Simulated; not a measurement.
# BAuCl3: a trial structure relaxed

Aim: relax BAuCl3 from this start, hexagonal perovskite (2H) type (P6_3/mmc, No. 194), and see where it ends.

Program: an electronic-structure code. Level of theory: DFT PBE, scalar-relativistic, plane waves, PAW. These are calculated values, not measurements.

1 further run of the same task is left out (set aside as unsound or not needed).

## 1. The starting structure

It takes space group P6_3/mmc (No. 194, hexagonal). Conventional cell: a = 6.556 Å, b = 6.556 Å, c = 5.601 Å, α = 90.00°, β = 90.00°, γ = 120.00°. B (site symmetry -6m2) has 12 Cl at 3.29 to 3.52 Å in its first shell of neighbours. Au (site symmetry -3m) is surrounded by 6 Cl at 2.17 Å. Cl (site symmetry mm2) is surrounded by 2 Au at 2.17 Å.

As a file:

```cif
data_structure
_symmetry_space_group_name_H-M 'P 1'
_symmetry_Int_Tables_number 1
_cell_length_a 6.5562
_cell_length_b 6.5562
_cell_length_c 5.6013
_cell_angle_alpha 90.000
_cell_angle_beta 90.000
_cell_angle_gamma 120.000
_cell_volume 208.51
loop_
_atom_site_label
_atom_site_type_symbol
_atom_site_fract_x
_atom_site_fract_y
_atom_site_fract_z
_atom_site_occupancy
B1 B 0.33333 0.66667 0.75000 1
B2 B 0.66667 0.33333 0.25000 1
Au1 Au 0.00000 0.00000 0.50000 1
Au2 Au 0.00000 0.00000 0.00000 1
Cl1 Cl 0.14600 0.29200 0.25000 1
Cl2 Cl 0.85400 0.14600 0.75000 1
Cl3 Cl 0.85400 0.70800 0.75000 1
Cl4 Cl 0.14600 0.85400 0.25000 1
Cl5 Cl 0.70800 0.85400 0.25000 1
Cl6 Cl 0.29200 0.14600 0.75000 1
```

## 2. Probe: one point at the start

input.yaml reads:

```yaml
crystal:
  lattice:
    - [6.5561656145, 0.0, 0.0]
    - [-3.2780828073, 5.6778059736, 0.0]
    - [0.0, 0.0, 5.6012711556]
  atoms:
    - { symbol: B, position: [0.3333333333, 0.6666666667, 0.75] }
    - { symbol: B, position: [0.6666666667, 0.3333333333, 0.25] }
    - { symbol: Au, position: [0.0, 0.0, 0.5] }
    - { symbol: Au, position: [0.0, 0.0, 0.0] }
    - { symbol: Cl, position: [0.146, 0.2919999999, 0.25] }
    - { symbol: Cl, position: [0.854, 0.146, 0.75] }
    - { symbol: Cl, position: [0.854, 0.7080000001, 0.75] }
    - { symbol: Cl, position: [0.146, 0.854, 0.25] }
    - { symbol: Cl, position: [0.7080000001, 0.854, 0.25] }
    - { symbol: Cl, position: [0.2919999999, 0.146, 0.75] }
basis:
  ecutwfc: 420
kpoints:
  mp_grid: { grid: [3, 3, 4] }
hamiltonian:
  xc: pbe
scf:
  occupations: { method: gaussian, width: 0.1 }
  lower_state_search: "off"
output:
  forces: true
  stress: true
  eigenvalues: true
```

Started as:

```console
dft run input.yaml --threads 1 --pin off --max-ram 2560MiB --backend cpu --events-out ev --progress --plain --runs-dir out
```

Standard output, shortened:

```text
Warning: RAYON_NUM_THREADS=1 ignored (pool sized by the plan → 1); use --threads N
[...]
Pseudopotentials: kind: paw
Pseudopotential: B, paw, valence charge 3, recommended cutoff 420 eV (normal), B.paw
Pseudopotential: Au, paw, valence charge 19, recommended cutoff 420 eV (normal), Au.paw
Pseudopotential: Cl, paw, valence charge 7, recommended cutoff 420 eV (normal), Cl.paw
Functional definition: PBE
[...]
Crystal: 10 atoms, lattice volume = 208.505 Å³
Basis set: ecut = 420 eV, 4075 PW (Γ), exchange–correlation on 90×90×80 points (8 copies of the dense FFT grid, shifted against one another)
Bands: 53, of which v1, the nominal top of the filled ones, is band 43 counted from 1 (42 counted from 0)
Symmetry: 24 space group operations
[...]
Entropy (-TS):   -0.016555 eV (-1.655 meV/atom)
Fermi energy:    7.416743 eV
[...]
--- Forces (eV/Å), atoms counted from 1 ---
  atom   1  B      0.00000000    -0.00000000     0.00000000
  atom   2  B     -0.00000000     0.00000000    -0.00000000
  atom   3  Au    -0.00000000     0.00000000     0.00000000
  atom   4  Au     0.00000000    -0.00000000    -0.00000000
  atom   5  Cl    -0.00000000     9.65598853    -0.00000000
  atom   6  Cl    -8.36233137     4.82799427    -0.00000000
  atom   7  Cl     0.00000000    -9.65598853     0.00000000
  atom   8  Cl     8.36233137    -4.82799427     0.00000000
[...]
--- Stress (GPa, compression-positive) ---
       35.536985       0.000000       0.000000
        0.000000      35.536985       0.000000
        0.000000       0.000000      51.750454
  P = ⅓ Tr σ = 40.9415 GPa (409.415 kbar)
--- Band table (eV; the first three rows and the last of 9) ---
[...]
```

Run time: 6.5 s. Hardware: 1 thread of Intel Xeon Platinum 8259CL at 2.50GHz (Skylake/Cascade Lake), shared host; peak memory 0.52 GiB.

From the probe: pressure 40.9 GPa, largest force 9.66 eV/Å, gap on this mesh none (metal). With stress or forces this large, a rough relaxation on a coarse mesh goes ahead of the careful one.

[end of part 1 of 4]
